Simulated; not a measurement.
# SrNi2As2: relaxation and properties, part 2 of 4

This session takes SrNi2As2 and sets out to find the equilibrium cell and see whether it has a gap, which orbitals make up the states near it and how charge is shared.

DFT LDA, scalar-relativistic, plane waves, PAW.

## 3. Rough relaxation on the coarse mesh

input.yaml

```yaml
crystal:
  lattice:
    - [-2.0687, 2.0687, 5.094]
    - [2.0687, -2.0687, 5.094]
    - [2.0687, 2.0687, -5.094]
  atoms:
    - { symbol: Sr, position: [0.0, 0.0, 0.0] }
    - { symbol: Ni, position: [0.25, 0.75, 0.5] }
    - { symbol: Ni, position: [0.75, 0.25, 0.5] }
    - { symbol: As, position: [0.62973143, 0.62973143, 0.0] }
    - { symbol: As, position: [0.37026857, 0.37026857, 0.0] }
basis:
  ecutwfc: 420
kpoints:
  mp_grid: { grid: [6, 6, 6] }
hamiltonian:
  xc: lda
scf:
  occupations: { method: gaussian, width: 0.1 }
output:
  forces: true
  stress: true
  eigenvalues: true
relax:
  adjacent_minimum: "off"
  f_tol: 0.05
  max_steps: 80
  cell: { stress_tol: 0.5 }
```

Command:

```
$ dft run input.yaml --threads 2 --pin off --max-ram 5120MiB --backend cpu --events-out ev --progress --plain --runs-dir out
```

The log of the run:

```text
Warning: RAYON_NUM_THREADS=2 ignored (pool sized by the plan → 2); use --threads N
basis.fft_grid_basis auto: the FFT boxes are laid along the combinations [[1, 0, 1], [0, 1, 1], [0, 0, 1]] of the cell's own vectors, 4.137, 4.137 and 5.874 Å long. The dense box has 30×30×40 points. Along the cell's own vectors, as sized, it would have 40×40×40, 1.78 times as many. Of the 16 symmetry operations that the crystal satisfies within crystal.symmetry.tolerance (time reversal apart; of a slab, those that keep its plane) the dense box along the cell's own vectors carries 16, and the one as laid loses 12 of those. basis.fft_grid_basis: typed keeps the cell's own vectors: state it where this run's energies or levels are differenced outside the engine with another run's, or held beside a run that keeps those vectors.
Engine: dft, aarch64-unknown-linux-gnu
Pseudopotentials: kind: paw
Pseudopotential: Sr, paw, valence charge 10, recommended cutoff 420 eV (normal), Sr.paw
Pseudopotential: Ni, paw, valence charge 18, recommended cutoff 420 eV (normal), Ni.paw
Pseudopotential: As, paw, valence charge 15, recommended cutoff 420 eV (normal), As.paw
Functional definition: SPW92
  exchange = slater_x
  correlation = pw_c
Crystal: 5 atoms, lattice volume = 87.199 Å³
Basis set: ecut = 420 eV, 1677 PW (Γ), FFT grids on a1+a3, a2+a3, a3
Bands: 46, of which v1, the nominal top of the filled ones, is band 38 counted from 1 (37 counted from 0)
Symmetry: 16 space group operations
Space group: I4/mmm (ITA 139), of the structure as read, at distance tolerance 4.4e-5 Å
k-points: 30 of 216
Non-local potential: Sr, projectors of the file, l = 0: 3, l = 1: 2, l = 2: 2
Non-local potential: Ni, projectors of the file, l = 0: 3, l = 1: 2, l = 2: 3, l = 3: 1
Non-local potential: As, projectors of the file, l = 0: 2, l = 1: 2, l = 2: 3, l = 3: 1
PAW form: soft (Blöchl's): semilocal exchange-correlation on the pseudo side does not see the compensation charge
PAW frozen core: Sr, regenerated for the run's functional, and the local potential with it (the file was generated under x = pbe(κ = 0.804, μ = 0.2195149727645171), c = pbe(β = 0.06672455060314922))
PAW frozen core: Ni, regenerated for the run's functional, and the local potential with it (the file was generated under x = pbe(κ = 0.804, μ = 0.2195149727645171), c = pbe(β = 0.06672455060314922))
PAW frozen core: As, regenerated for the run's functional, and the local potential with it (the file was generated under x = pbe(κ = 0.804, μ = 0.2195149727645171), c = pbe(β = 0.06672455060314922))
PAW one-centre angular grid: Sr, 110 points (default); XC on 64 Gauss nodes
PAW one-centre angular grid: Ni, 590 points (default); XC on 64 Gauss nodes
PAW one-centre angular grid: As, 590 points (default); XC on 64 Gauss nodes
Initial density: superposition of atomic densities (neutral atoms: chi_scale 0, normalization atom), corrected by the library's trained network
Initial wavefunctions: pseudopotential atomic-orbital guess
Functional: x = slater, c = lda
SCF iter   1: F=—  HF=-24541.932353 eV  |F-HF|=—  |Δ(HF+E_count)|=         —  Δρ=8.01e-3  dr2=2.59e-2  ethr=1.77e-3  ⟨swp⟩=7.0  Hψ=5780  notcnv=0  defer=8
preconditioner: auto → Kerker (q_TF=auto, 2.666 Å⁻¹)  [metal: Δε(μ)=0.038 eV  Ē_g=9.333 eV  σ=0.100 eV  W_gap=0.20  n_scr=32 (ndim 8)  ℏωp=24.5 eV  f_vac=0.000  D(μ)=3.78/eV (n_scr^D=32)]
SCF iter   2: F=—  HF=-24541.930328 eV  |F-HF|=—  |Δ(HF+E_count)|=   2.02e-3  Δρ=3.79e-3  dr2=5.08e-3  ethr=3.41e-5  ⟨swp⟩=2.1  Hψ=2753  notcnv=0  defer=17
SCF iter   3: F=—  HF=-24541.929465 eV  |F-HF|=—  |Δ(HF+E_count)|=   8.63e-4  Δρ=9.84e-4  dr2=1.10e-3  ethr=6.69e-6  ⟨swp⟩=2.0  Hψ=1707  notcnv=0  defer=17
SCF iter   4: F=—  HF=-24541.929323 eV  |F-HF|=—  |Δ(HF+E_count)|=   1.43e-4  Δρ=4.23e-4  dr2=1.84e-4  ethr=1.44e-6  ⟨swp⟩=1.8  Hψ=1384  notcnv=0  defer=17
SCF iter   5: F=—  HF=-24541.929288 eV  |F-HF|=—  |Δ(HF+E_count)|=   3.50e-5  Δρ=2.42e-4  dr2=5.95e-5  ethr=2.42e-7  ⟨swp⟩=2.0  Hψ=1795  notcnv=0  defer=17
SCF iter   6: F=—  HF=-24541.929285 eV  |F-HF|=—  |Δ(HF+E_count)|=   2.30e-6  Δρ=6.09e-5  dr2=5.40e-6  ethr=7.83e-8  ⟨swp⟩=1.4  Hψ=1369  notcnv=0  defer=17
SCF iter   7: F=—  HF=-24541.929285 eV  |F-HF|=—  |Δ(HF+E_count)|=   7.93e-7  Δρ=2.24e-5  dr2=9.72e-7  ethr=7.10e-9  ⟨swp⟩=2.3  Hψ=2105  notcnv=0  defer=17
SCF iter   8: F=—  HF=-24541.929284 eV  |F-HF|=—  |Δ(HF+E_count)|=   2.22e-7  Δρ=9.75e-6  dr2=1.79e-7  ethr=1.28e-9  ⟨swp⟩=2.0  Hψ=2020  notcnv=0  defer=17
SCF iter   9: F=-24541.929284 eV  HF=-24541.929284 eV  |F-HF|=3.64e-8  |Δ(HF+E_count)|=   3.91e-8  Δρ=5.11e-6  dr2=4.21e-8  ethr=1.32e-10  ⟨swp⟩=9.8  Hψ=6099  notcnv=0
SCF 1 converged in 9 iterations: F = -24541.929284 eV  dr2 = 4.21e-8
relax step   1: F+E_penalty+E_count = -24541.92928440 eV  Δ(F+E_penalty+E_count) = +0.000e0 eV  max|allowed force component| = 9.687e-1 eV/Å  Δτ_max = 0.0000 Å  P = -6.883 GPa  Ω = 87.199 Å³  (9 SCF iters, dr2 threshold 1.00e-7 eV, accepted)
Crystal: 5 atoms, lattice volume = 82.984 Å³
Basis set: ecut = 420 eV, 1645 PW (Γ), FFT grids on a1+a3, a2+a3, a3
Initial density: handed on by an earlier stage of this run
Initial wavefunctions: those handed on with the density
iter 1 solved again at ethr=1.28e-5 eV; its pass at ethr=3.10e-3 eV (dr2=9.73e-3 eV) is discarded
SCF iter   1: F=—  HF=-24542.084055 eV  |F-HF|=—  |Δ(HF+E_count)|=         —  Δρ=3.59e-3  dr2=9.94e-3  ethr=1.28e-5  ⟨swp⟩=2.2  Hψ=6960  notcnv=0
preconditioner: auto → Kerker (q_TF=auto, 2.689 Å⁻¹)  [metal: Δε(μ)=0.059 eV  Ē_g=9.582 eV  σ=0.100 eV  W_gap=0.32  n_scr=32 (ndim 8)  ℏωp=25.1 eV  f_vac=0.000  D(μ)=3.34/eV (n_scr^D=32)]
SCF iter   2: F=—  HF=-24542.081878 eV  |F-HF|=—  |Δ(HF+E_count)|=   2.18e-3  Δρ=1.71e-3  dr2=3.64e-3  ethr=1.28e-5  ⟨swp⟩=1.1  Hψ=1384  notcnv=0
SCF iter   3: F=—  HF=-24542.080603 eV  |F-HF|=—  |Δ(HF+E_count)|=   1.28e-3  Δρ=5.35e-4  dr2=4.34e-4  ethr=4.79e-6  ⟨swp⟩=2.0  Hψ=1746  notcnv=0
SCF iter   4: F=—  HF=-24542.080447 eV  |F-HF|=—  |Δ(HF+E_count)|=   1.56e-4  Δρ=2.75e-4  dr2=5.53e-5  ethr=5.71e-7  ⟨swp⟩=2.3  Hψ=2107  notcnv=0
SCF iter   5: F=—  HF=-24542.080434 eV  |F-HF|=—  |Δ(HF+E_count)|=   1.27e-5  Δρ=4.28e-5  dr2=2.87e-6  ethr=7.27e-8  ⟨swp⟩=2.0  Hψ=2214  notcnv=0
SCF iter   6: F=—  HF=-24542.080432 eV  |F-HF|=—  |Δ(HF+E_count)|=   2.45e-6  Δρ=4.60e-5  dr2=2.02e-6  ethr=6.58e-10  ⟨swp⟩=7.4  Hψ=6954  notcnv=0
SCF iter   7: F=-24542.080431 eV  HF=-24542.080431 eV  |F-HF|=1.60e-7  |Δ(HF+E_count)|=   3.07e-7  Δρ=9.76e-6  dr2=1.61e-7  ethr=6.58e-10  ⟨swp⟩=3.6  Hψ=5295  notcnv=0
SCF 2 converged in 7 iterations: F = -24542.080431 eV  dr2 = 1.61e-7
relax step   2: F+E_penalty+E_count = -24542.08043114 eV  Δ(F+E_penalty+E_count) = -1.511e-1 eV  max|allowed force component| = 4.979e-1 eV/Å  Δτ_max = 0.0228 Å  P = -1.751 GPa  Ω = 82.984 Å³  energy of the carried Pulay correction = +1.074e-3 eV  (7 SCF iters, dr2 threshold 5.00e-7 eV, accepted)
Crystal: 5 atoms, lattice volume = 81.951 Å³
Basis set: ecut = 420 eV, 1621 PW (Γ), FFT grids on a1+a3, a2+a3, a3
iter 1 solved again at ethr=3.66e-6 eV; its pass at ethr=3.10e-3 eV (dr2=2.78e-3 eV) is discarded
SCF iter   1: F=—  HF=-24542.104310 eV  |F-HF|=—  |Δ(HF+E_count)|=         —  Δρ=3.11e-3  dr2=3.44e-3  ethr=3.66e-6  ⟨swp⟩=2.0  Hψ=6358  notcnv=0
preconditioner: auto → Kerker (q_TF=auto, 2.694 Å⁻¹)  [metal: Δε(μ)=0.039 eV  Ē_g=9.680 eV  σ=0.100 eV  W_gap=0.22  n_scr=32 (ndim 8)  ℏωp=25.3 eV  f_vac=0.000  D(μ)=3.80/eV (n_scr^D=32)]
SCF iter   2: F=—  HF=-24542.103712 eV  |F-HF|=—  |Δ(HF+E_count)|=   5.98e-4  Δρ=1.33e-3  dr2=5.65e-4  ethr=3.66e-6  ⟨swp⟩=2.0  Hψ=1473  notcnv=0
SCF iter   3: F=—  HF=-24542.103546 eV  |F-HF|=—  |Δ(HF+E_count)|=   1.65e-4  Δρ=3.09e-4  dr2=4.41e-5  ethr=7.43e-7  ⟨swp⟩=2.8  Hψ=2173  notcnv=0
SCF iter   4: F=—  HF=-24542.103555 eV  |F-HF|=—  |Δ(HF+E_count)|=   8.84e-6  Δρ=1.30e-4  dr2=1.43e-5  ethr=5.80e-8  ⟨swp⟩=2.2  Hψ=2129  notcnv=0
SCF iter   5: F=—  HF=-24542.103553 eV  |F-HF|=—  |Δ(HF+E_count)|=   1.80e-6  Δρ=2.61e-5  dr2=6.02e-7  ethr=1.88e-8  ⟨swp⟩=1.0  Hψ=1380  notcnv=0
SCF iter   6: F=-24542.103553 eV  HF=-24542.103553 eV  |F-HF|=3.57e-8  |Δ(HF+E_count)|=   1.15e-7  Δρ=7.91e-6  dr2=4.64e-8  ethr=6.58e-10  ⟨swp⟩=5.3  Hψ=5608  notcnv=0
SCF 3 converged in 6 iterations: F = -24542.103553 eV  dr2 = 4.64e-8
relax step   3: F+E_penalty+E_count = -24542.10355321 eV  Δ(F+E_penalty+E_count) = -2.312e-2 eV  max|allowed force component| = 7.003e-2 eV/Å  Δτ_max = 0.0339 Å  P = +0.507 GPa  Ω = 81.951 Å³  energy of the carried Pulay correction = +1.345e-3 eV  (6 SCF iters, dr2 threshold 5.00e-7 eV, accepted)
Crystal: 5 atoms, lattice volume = 82.535 Å³
Basis set: ecut = 420 eV, 1637 PW (Γ), FFT grids on a1+a3, a2+a3, a3
iter 1 solved again at ethr=8.93e-7 eV; its pass at ethr=3.10e-3 eV (dr2=6.79e-4 eV) is discarded
SCF iter   1: F=—  HF=-24542.105564 eV  |F-HF|=—  |Δ(HF+E_count)|=         —  Δρ=1.09e-3  dr2=7.12e-4  ethr=8.93e-7  ⟨swp⟩=2.0  Hψ=5998  notcnv=0
preconditioner: auto → Kerker (q_TF=auto, 2.691 Å⁻¹)  [metal: Δε(μ)=0.043 eV  Ē_g=9.653 eV  σ=0.100 eV  W_gap=0.24  n_scr=32 (ndim 8)  ℏωp=25.2 eV  f_vac=0.000  D(μ)=4.17/eV (n_scr^D=32)]
SCF iter   2: F=—  HF=-24542.105438 eV  |F-HF|=—  |Δ(HF+E_count)|=   1.26e-4  Δρ=5.72e-4  dr2=2.44e-4  ethr=8.93e-7  ⟨swp⟩=1.0  Hψ=1380  notcnv=0
SCF iter   3: F=—  HF=-24542.105365 eV  |F-HF|=—  |Δ(HF+E_count)|=   7.31e-5  Δρ=1.17e-4  dr2=1.61e-5  ethr=3.22e-7  ⟨swp⟩=2.0  Hψ=1800  notcnv=0
SCF iter   4: F=—  HF=-24542.105360 eV  |F-HF|=—  |Δ(HF+E_count)|=   4.25e-6  Δρ=4.82e-5  dr2=3.01e-6  ethr=2.12e-8  ⟨swp⟩=2.0  Hψ=2266  notcnv=0
iter 5 did not close the SCF: its close was put off for the readings that it lacked (scf_convergence_deferred on its scf_iter line)
SCF iter   5: F=-24542.105359 eV  HF=-24542.105359 eV  |F-HF|=2.38e-7  |Δ(HF+E_count)|=   1.02e-6  Δρ=1.30e-5  dr2=2.73e-7  ethr=3.96e-9  ⟨swp⟩=2.0  Hψ=2189  notcnv=0
SCF iter   6: F=-24542.105359 eV  HF=-24542.105359 eV  |F-HF|=5.38e-8  |Δ(HF+E_count)|=   5.08e-8  Δρ=7.93e-6  dr2=3.50e-8  ethr=3.60e-10  ⟨swp⟩=3.6  Hψ=6207  notcnv=0
SCF 4 converged in 6 iterations: F = -24542.105359 eV  dr2 = 3.50e-8
relax step   4: F+E_penalty+E_count = -24542.10535922 eV  Δ(F+E_penalty+E_count) = -1.806e-3 eV  max|allowed force component| = 6.996e-3 eV/Å  Δτ_max = 0.0124 Å  P = +0.039 GPa  Ω = 82.535 Å³  energy of the carried Pulay correction = +1.192e-3 eV  (6 SCF iters, dr2 threshold 5.00e-7 eV, accepted)
Initial wavefunctions: pseudopotential atomic-orbital guess (no wavefunctions were taken with the density)
iter 1 solved again at ethr=7.33e-6 eV; its pass at ethr=3.10e-3 eV (dr2=5.57e-3 eV) is discarded
SCF iter   1: F=—  HF=-24542.104220 eV  |F-HF|=—  |Δ(HF+E_count)|=         —  Δρ=8.35e-5  dr2=1.39e-6  ethr=7.33e-6  ⟨swp⟩=2.5  Hψ=8443  notcnv=0
eigensolver tolerance schedule: the retry pair's looser diagonalisation over-reported the residual by 4005.64 of it (diagonalisation noise at an unbounded share of the residual, at the tolerance the schedule requests for it); recorded, not acted on — ethr = c·dr2/N_el stays at c = 1.0e-1
preconditioner: auto → Kerker (q_TF=auto, 2.691 Å⁻¹)  [metal: Δε(μ)=0.045 eV  Ē_g=9.653 eV  σ=0.100 eV  W_gap=0.25  n_scr=32 (ndim 8)  ℏωp=25.2 eV  f_vac=0.000  D(μ)=4.16/eV (n_scr^D=32)]
SCF iter   2: F=—  HF=-24542.104223 eV  |F-HF|=—  |Δ(HF+E_count)|=   2.70e-6  Δρ=4.71e-5  dr2=5.80e-7  ethr=1.83e-9  ⟨swp⟩=3.7  Hψ=3378  notcnv=0
SCF iter   3: F=—  HF=-24542.104223 eV  |F-HF|=—  |Δ(HF+E_count)|=   5.60e-8  Δρ=1.52e-5  dr2=1.07e-7  ethr=7.63e-10  ⟨swp⟩=2.7  Hψ=2236  notcnv=0
SCF iter   4: F=—  HF=-24542.104222 eV  |F-HF|=—  |Δ(HF+E_count)|=   4.74e-8  Δρ=3.13e-6  dr2=4.16e-9  ethr=1.41e-10  ⟨swp⟩=2.0  Hψ=2239  notcnv=0
iter 5 did not close the SCF: its close was put off for the readings that it lacked (scf_convergence_deferred on its scf_iter line)
SCF iter   5: F=-24542.104222 eV  HF=-24542.104222 eV  |F-HF|=4.11e-10  |Δ(HF+E_count)|=   2.88e-9  Δρ=1.14e-6  dr2=9.10e-10  ethr=5.47e-12  ⟨swp⟩=2.0  Hψ=2279  notcnv=0
SCF iter   6: F=-24542.104222 eV  HF=-24542.104222 eV  |F-HF|=8.73e-11  |Δ(HF+E_count)|=  2.51e-10  Δρ=2.99e-7  dr2=7.81e-11  ethr=1.20e-12  ⟨swp⟩=2.5  Hψ=5001  notcnv=0
SCF 5 converged in 6 iterations: F = -24542.104222 eV  dr2 = 7.81e-11
relax step   5: F+E_penalty+E_count = -24542.10422249 eV  Δ(F+E_penalty+E_count) = +1.137e-3 eV  max|allowed force component| = 6.746e-3 eV/Å  Δτ_max = 0.0000 Å  P = +0.037 GPa  Ω = 82.535 Å³  stress off target by 1.64e-1 GPa  SCF on the basis re-selected at this cell (its energy is not comparable with the rows above)  (6 SCF iters)
basis re-selected at this cell: Δ(F+E_penalty+E_count) = +1.137e-3 eV, ΔP = -0.002 GPa vs the last step (what re-selecting the basis moved, of the pressure what is left beyond the Pulay correction that the steps carried, after the strain that the cell walked since its last selection, with what the two solves' SCF thresholds leave and, on support functions, any second-order correction that the steps lacked; it is no measure of the basis error at this ecutwfc). This SCF's stress stands 1.64e-1 GPa from its target on what of the cell is left free (relax.cell.stress_tol is 5.00e-1 GPa) and its largest allowed force component is 6.75e-3 eV/Å (relax.f_tol is 5.00e-2 eV/Å): within both
SCF converged after 6 iterations
Free energy (F): -24542.104222 eV
Harris-Foulkes:  -24542.104222 eV  (|F-HF|=8.73e-11)
Internal energy: -24542.083412 eV  (E = F + TS)
E sigma→0 (E₀):  -24542.093817 eV
Entropy (-TS):   -0.020810 eV (-4.162 meV/atom)
Fermi energy:    13.985633 eV
--- Per-component energies (eV) ---
  E_band       = -1114.314748
  E_kinetic    = 1033.111442
  E_local      = -13205.201198  (includes V_loc(G=0)·N_el)
  E_nonlocal   = 164.435800
  E_hartree    = 6050.328548
  E_xc         = -503.179698
  E_vxc        = -545.975943  (∫ρ·V_xc dr)
  E_paw        = -9242.211060  (= ΣΔE_a)
  E_vpaw       = -661.343893  (= ΣTr[D̂ρ^β])
  E_aug_tail   = 0.000842  (compensation charges beyond the density's cutoff)
  E_ewald      = -8844.680925
  E_core_change = 5.312836  (= ΣΔE_core)
  E_smearing   = -0.020810  (= −TS)
  E_closure    = -0.000000  (closes the sum)
  Σ components = -24542.104222   (vs F -24542.104222, Δ=0.00e0)
--- Forces (eV/Å), atoms counted from 1 ---
  atom   1  Sr     0.00000000    -0.00000000     0.00000000
  atom   2  Ni    -0.00000000    -0.00000000    -0.00000000
  atom   3  Ni     0.00000000     0.00000000     0.00000000
  atom   4  As    -0.00000000     0.00000000     0.00674603
  atom   5  As     0.00000000     0.00000000    -0.00674603
  max |Σ_I F_I| component: 1.73e-18 eV/Å
--- Stress (GPa, compression-positive) ---
       -0.027335      -0.000000       0.000000
       -0.000000      -0.027335       0.000000
        0.000000       0.000000       0.164413
  P = ⅓ Tr σ = 0.0366 GPa (0.366 kbar)
--- Band table (eV; the first three rows and the last of 30) ---
  k-point 0: bands = ["-88.3787", "-88.3754", "-49.2415", "-49.2415", "-49.2343", "-49.2299", "-49.2190", "-49.2190", "-21.9684", "-21.9389", "-21.9389", "-21.9270", "-21.9270", "-21.9248", "-21.8690", "-21.8688", "-21.8585", "-21.8544", "-20.5953", "-2.8115", "-2.7112", "-2.7112", "0.6056", "3.5216", "7.7186", "10.1590", "10.1590", "10.6260", "10.6260", "10.8482", "11.0529", "12.2272", "12.3878", "12.4795", "12.6107", "12.6107", "13.1027", "14.5171", "15.0724", "15.0724", "17.0618", "17.1262", "17.3240", "18.7393", "19.7358", "20.3485"]
  k-point 1: bands = ["-88.3782", "-88.3758", "-49.2421", "-49.2353", "-49.2337", "-49.2304", "-49.2253", "-49.2185", "-21.9684", "-21.9402", "-21.9391", "-21.9274", "-21.9266", "-21.9245", "-21.8686", "-21.8683", "-21.8584", "-21.8548", "-20.5883", "-2.8350", "-2.7872", "-2.7656", "1.0444", "3.4120", "7.9822", "9.5364", "9.7246", "10.2088", "10.7425", "11.1276", "11.2243", "12.1528", "12.2847", "12.3175", "12.3301", "12.4514", "13.3077", "13.6794", "14.0873", "16.8788", "17.2490", "17.9509", "18.6794", "18.8496", "19.4738", "19.8320"]
  k-point 2: bands = ["-88.3774", "-88.3766", "-49.2434", "-49.2378", "-49.2325", "-49.2314", "-49.2231", "-49.2175", "-21.9684", "-21.9423", "-21.9395", "-21.9284", "-21.9259", "-21.9241", "-21.8681", "-21.8671", "-21.8589", "-21.8556", "-20.5745", "-2.9440", "-2.8732", "-2.7487", "1.7167", "3.2960", "7.8307", "8.4646", "9.6642", "10.3192", "10.7976", "11.3514", "11.5235", "11.9032", "11.9649", "12.1285", "12.2557", "12.3081", "13.0823", "13.3277", "13.5449", "15.7688", "17.5719", "18.2229", "18.7471", "19.4848", "19.9985", "20.6813"]
  k-point 29: bands = ["-88.3787", "-88.3754", "-49.2414", "-49.2414", "-49.2343", "-49.2299", "-49.2190", "-49.2190", "-21.9696", "-21.9411", "-21.9411", "-21.9248", "-21.9248", "-21.9237", "-21.8705", "-21.8674", "-21.8570", "-21.8559", "-20.5941", "-2.9389", "-2.7128", "-2.7128", "1.8343", "1.8908", "8.7585", "10.2157", "10.2157", "10.3981", "10.3981", "10.8276", "11.0721", "11.7649", "12.4825", "12.8009", "12.8009", "13.1027", "14.2311", "14.5620", "14.8743", "16.1782", "16.1782", "16.2067", "18.6322", "18.7408", "19.2955", "19.2955"]
--- Relaxed structure (4 steps of the walk, 4 accepted, 1 SCFs on fresh bases) ---
  F+E_penalty+E_count = -24542.10422249 eV   max|allowed force component| = 6.746e-3 eV/Å   (the final SCF, on the basis selected at the relaxed cell)
  cell:  # Å, volume = 82.5349 Å³
    - [-2.0326496774441103, 2.0326496774441103, 4.994044149142319]
    - [2.0326496774441103, -2.0326496774441103, 4.994044149142319]
    - [2.0326496774441103, 2.0326496774441103, -4.994044149142319]
  atoms:
    - { symbol: Sr, position: [-1.3621699850622753e-19, -1.3621699850622772e-19, -2.4089252821104907e-34] }
    - { symbol: Ni, position: [0.25, 0.7500000000000002, 0.5000000000000001] }
    - { symbol: Ni, position: [0.7500000000000002, 0.25, 0.5000000000000001] }
    - { symbol: As, position: [0.6365122633989239, 0.6365122633989239, -3.625401182260625e-34] }
    - { symbol: As, position: [0.3634877366010762, 0.3634877366010762, -3.560980595215452e-34] }
```

Run time: 20 s. Hardware: 2 threads of Arm Neoverse V2, shared host; peak memory 0.43 GiB.

The steps of the relaxation:

| step | energy from step 1 (eV/cell) | largest force component (eV/Å) | pressure (GPa) | volume (Å³) |
| --- | --- | --- | --- | --- |
| 1 | 0.0000 | 0.9687 | -6.88 | 87.20 |
| 2 | -0.1511 | 0.4979 | -1.75 | 82.98 |
| 3 | -0.1743 | 0.0700 | 0.51 | 81.95 |
| 4 | -0.1761 | 0.0070 | 0.04 | 82.53 |
| 5 | -0.1749 | 0.0067 | 0.04 | 82.53 |

Step 1 is the start. Step 5 repeats the geometry before it on a plane-wave basis chosen anew for that cell, so its energy need not be comparable with the rows above.

Lengths and angles in the start's conventional setting:

|  | before | after | change |
| --- | --- | --- | --- |
| a (Å) | 4.137 | 4.065 | -1.7 % |
| b (Å) | 4.137 | 4.065 | -1.7 % |
| c (Å) | 10.188 | 9.988 | -2.0 % |
| volume (Å³/atom) | 17.44 | 16.51 | -5.3 % |
| shortest distance (Å) | 2.404 | 2.327 | -3.2 % |
| space group (0.01 Å) | I4/mmm | I4/mmm | same |

Forces and stress were held to the start's 16 operations: a distortion of lower symmetry was not tested.

(Continued in part 3 of 4.)
